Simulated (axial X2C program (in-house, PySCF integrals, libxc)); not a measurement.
# CnS⁺: EOM-EA-CCSD levels

Wanted for CnS⁺: EOM-EA-CCSD levels, at the two-component level.

Program: an in-house X2C program for linear molecules on PySCF integrals. Level of theory: two-component X2C with atomic mean-field terms, Cn dyall-acv3z, S dyall-av3z. These are calculated values, not measurements.

## Step 1: Input

task.json reads:

```json
{
 "zs": [
  112,
  16
 ],
 "q": 1,
 "bas": [
  "dyall-acv3z",
  "dyall-av3z"
 ],
 "r0": 2.31,
 "eom": "ea",
 "thr": -2.0,
 "nmax": 92,
 "grid": [
  1,
  0.96,
  1.045,
  0.92,
  1.09,
  1.15
 ]
}
```

Keys: zs atomic numbers; q charge; bas basis sets; r0 starting distance in Å; eom kind of EOM run; thr threshold in hartree for freezing inner shells (an s shell follows its p shell); nmax most natural virtual spinors; grid distances as factors.

Run with:

```bash
> python soeom_b.py task.json out
```

Nuclei are Gaussian, cores are contracted, and the Gaunt term is on.

## Step 2: EOM-EA-CCSD at 2.204 Å

The scan is centred on the PBE0 minimum at charge 1, found in a step that isn't shown, not on the typed r0.

Reference: the closed shell CnS²⁺; 16 electrons correlated and 110 frozen, 92 virtual spinors; roots sought by Ω: 1/2: 5, 3/2: 4, 5/2: 2, 7/2: 1.

Output:

```text
two-component X2C + atomic mean field  HF
basis functions 285  fitting functions 1300  grid points 5080
iter        total energy     max residual
   1     -47639.130479135     2.54e+00
   2     -47639.191219032     1.88e-02
   3     -47639.195187120     7.30e-03
   4     -47639.196677677     3.08e-03
   5     -47639.197447679     2.36e-03
   6     -47639.198021545     1.77e-03
   7     -47639.198268860     3.73e-04
   8     -47639.198284894     1.67e-04
   9     -47639.198289723     9.62e-05
  10     -47639.198291831     5.48e-05
  11     -47639.198292789     2.05e-05
  12     -47639.198292903     5.67e-06
  13     -47639.198292910     1.91e-06
  14     -47639.198292911     7.32e-07
converged
one-electron -64739.69468518  Coulomb 17463.44953318  exact exchange -730.76935179  xc functional 0.00000000  nuclear repulsion 430.25660706  atomic mean-field constant -62.44039619
correlated 16  virtual 332  natural virtual 92  E(MP2) -0.530655968  MP2 remainder -0.093487697
iter   CCSD correlation   residual
   1     -0.417495606   2.08e-01
   2     -0.435282795   1.15e-01
   3     -0.444853520   7.66e-02
   4     -0.447193506   4.90e-02
   5     -0.449240417   3.06e-02
   6     -0.450031179   1.57e-02
   7     -0.450202492   8.46e-03
   8     -0.450364971   4.69e-03
   9     -0.450283698   2.51e-03
  10     -0.450316183   1.19e-03
  11     -0.450297349   7.64e-04
  12     -0.450304917   4.95e-04
  13     -0.450305627   2.98e-04
  14     -0.450306409   1.66e-04
  15     -0.450306674   9.90e-05
  16     -0.450305356   6.62e-05
  17     -0.450303727   4.55e-05
  18     -0.450302634   3.19e-05
  19     -0.450300877   2.14e-05
  20     -0.450300618   1.10e-05
  21     -0.450300321   6.16e-06
  22     -0.450300257   3.97e-06
  23     -0.450300219   2.65e-06
  24     -0.450300186   1.75e-06
  25     -0.450300173   1.08e-06
(T) -0.022363337  T1 0.0446  D1 0.0922  max T2 0.291
EOM-EA-CCSD roots
2*Omega      energy/Eh   energy/eV  one-particle weight
    1      -0.57810493    -15.7310      0.933
    1      -0.48770041    -13.2710      0.010
    1      -0.45276486    -12.3204      0.016
    1      -0.40766343    -11.0931      0.890
    1      -0.31603470     -8.5997      0.003  not converged
    3      -0.61084035    -16.6218      0.921
    3      -0.47238298    -12.8542      0.007
    3      -0.42671358    -11.6115      0.001
    3      -0.33062237     -8.9967      0.791
    5      -0.42426403    -11.5448      0.000
    5      -0.31910988     -8.6834      0.001
    7      -0.30927361     -8.4158      0.000
```

T1 in the output is the amplitude norm over the root of the electron number; divide by √2 for the Lee–Taylor value.

| Ω | binding energy (eV) | above lowest (cm⁻¹) | spinor | weight |
| --- | --- | --- | --- | --- |
| 3/2 | 16.622 | 0 | 79% S pπ, 9% Cn dπ | 0.92 |
| 1/2 | 15.731 | 7180 | 26% S pσ, 25% Cn pσ, 21% Cn sσ | 0.93 |
| 1/2 | 11.093 | 44590 | 62% Cn pπ, 15% S dπ | 0.89 |
| 3/2 | 8.997 | 61500 | 70% Cn pπ, 19% S dπ, 7% S pπ | 0.79 |

Run time: 33 s. Hardware: 1 thread of Arm Neoverse V2, shared host; peak memory 1.1 GiB.

## Step 3: EOM-EA-CCSD at 2.116 Å

| Ω | binding energy (eV) | above lowest (cm⁻¹) | spinor | weight |
| --- | --- | --- | --- | --- |
| 3/2 | 16.612 | 0 | 75% S pπ, 11% Cn dπ, 6% Cn fπ | 0.92 |
| 1/2 | 15.528 | 8740 | 29% Cn pσ, 23% S pσ, 19% Cn sσ | 0.94 |
| 1/2 | 11.045 | 44900 | 60% Cn pπ, 16% S dπ | 0.89 |
| 3/2 | 9.027 | 61180 | 68% Cn pπ, 19% S dπ, 7% S pπ | 0.87 |

Wall time 29 s (1 thread of Arm Neoverse V2, shared host); peak memory 1.2 GiB.

## Step 4: EOM-EA-CCSD at 2.303 Å

| Ω | binding energy (eV) | above lowest (cm⁻¹) | spinor | weight |
| --- | --- | --- | --- | --- |
| 3/2 | 16.617 | 0 | 82% S pπ, 7% Cn dπ | 0.92 |
| 1/2 | 15.960 | 5300 | 29% S pσ, 23% Cn sσ, 21% Cn pσ | 0.93 |
| 1/2 | 11.124 | 44300 | 63% Cn pπ, 13% S dπ | 0.89 |

Run time: 31 s. Hardware: 1 thread of Arm Neoverse V2, shared host; peak memory 1.2 GiB.

## Step 5: EOM-EA-CCSD at 2.028 Å

| Ω | binding energy (eV) | above lowest (cm⁻¹) | spinor | weight |
| --- | --- | --- | --- | --- |
| 3/2 | 16.586 | 0 | 71% S pπ, 13% Cn dπ, 7% Cn fπ | 0.93 |
| 1/2 | 15.321 | 10200 | 31% Cn pσ, 21% S pσ, 17% Cn sσ | 0.94 |
| 1/2 | 10.974 | 45260 | 57% Cn pπ, 18% S dπ | 0.88 |
| 3/2 | 9.063 | 60680 | 66% Cn pπ, 20% S dπ, 8% S pπ | 0.89 |

Run time: 30 s. Hardware: 1 thread of Arm Neoverse V2, shared host; peak memory 1.2 GiB.

## Step 6: EOM-EA-CCSD at 2.402 Å

| Ω | binding energy (eV) | above lowest (cm⁻¹) | spinor | weight |
| --- | --- | --- | --- | --- |
| 3/2 | 16.598 | 0 | 85% S pπ | 0.92 |
| 1/2 | 16.186 | 3320 | 32% S pσ, 25% Cn sσ, 17% Cn pσ | 0.93 |
| 1/2 | 11.136 | 44050 | 64% Cn pπ, 11% S dπ, 7% Cn pσ | 0.88 |

It took 32 s on 1 thread of Arm Neoverse V2, shared host; peak memory 1.2 GiB.

## Step 7: EOM-EA-CCSD at 2.535 Å

| Ω | binding energy (eV) | above lowest (cm⁻¹) | spinor | weight |
| --- | --- | --- | --- | --- |
| 3/2 | 16.555 | 0 | 89% S pπ | 0.91 |
| 1/2 | 16.468 | 700 | 36% S pσ, 27% Cn sσ, 13% Cn pσ | 0.93 |
| 1/2 | 11.134 | 43730 | 63% Cn pπ, 11% Cn pσ, 9% S dπ | 0.88 |

It took 33 s on 1 thread of Arm Neoverse V2, shared host; peak memory 1.2 GiB.

## Step 8: Curves of the states

Energies in eV from the lowest point of the lowest state; states are followed by energy order within each Ω.

| R (Å) | (1)Ω=3/2 | (1)Ω=1/2 | (4)Ω=1/2 |
| --- | --- | --- | --- |
| 2.028 | 0.3650 | 1.6297 | 5.9764 |
| 2.116 | 0.0742 | 1.1582 | 5.6413 |
| 2.204 | 0.0000 | 0.8908 | 5.5287 |
| 2.303 | 0.0805 | 0.7377 | 5.5731 |
| 2.402 | 0.2649 | 0.6770 | 5.7269 |
| 2.535 | 0.5915 | 0.6784 | 6.0133 |

Constants where two fits of the minimum agree (masses 285.000 and 31.972 u; curves that fail this test are left out):

| state | Te (cm⁻¹) | Re (Å) | ωe (cm⁻¹) |
| --- | --- | --- | --- |
| (1)Ω=3/2 | 0 | 2.200 | 413 |
| (4)Ω=1/2 | 44570 | 2.223 | 399 |

## Step 9: Results

| quantity | value |
| --- | --- |
| lowest root at 2.204 Å | Ω = 3/2, 16.622 eV |
| next root with a one-particle weight over 0.6 | Ω = 1/2, about 7180 cm⁻¹ higher |
| T1 of the reference | 0.032 |
| lowest state, Re and ωe | 2.200 Å, 413 cm⁻¹ |

What this shows: The added electron is bound by 16.62 eV in a spinor of 79% S pπ, 9% Cn dπ. Errors of 0.1 to 0.3 eV are usual at this size, and roots led by higher excitations are left out, as are roots with a one-particle weight under 0.6, so the list is incomplete, and low states of that kind can be missing. T1 or the largest double amplitude of the reference is raised, which lowers the reliability.
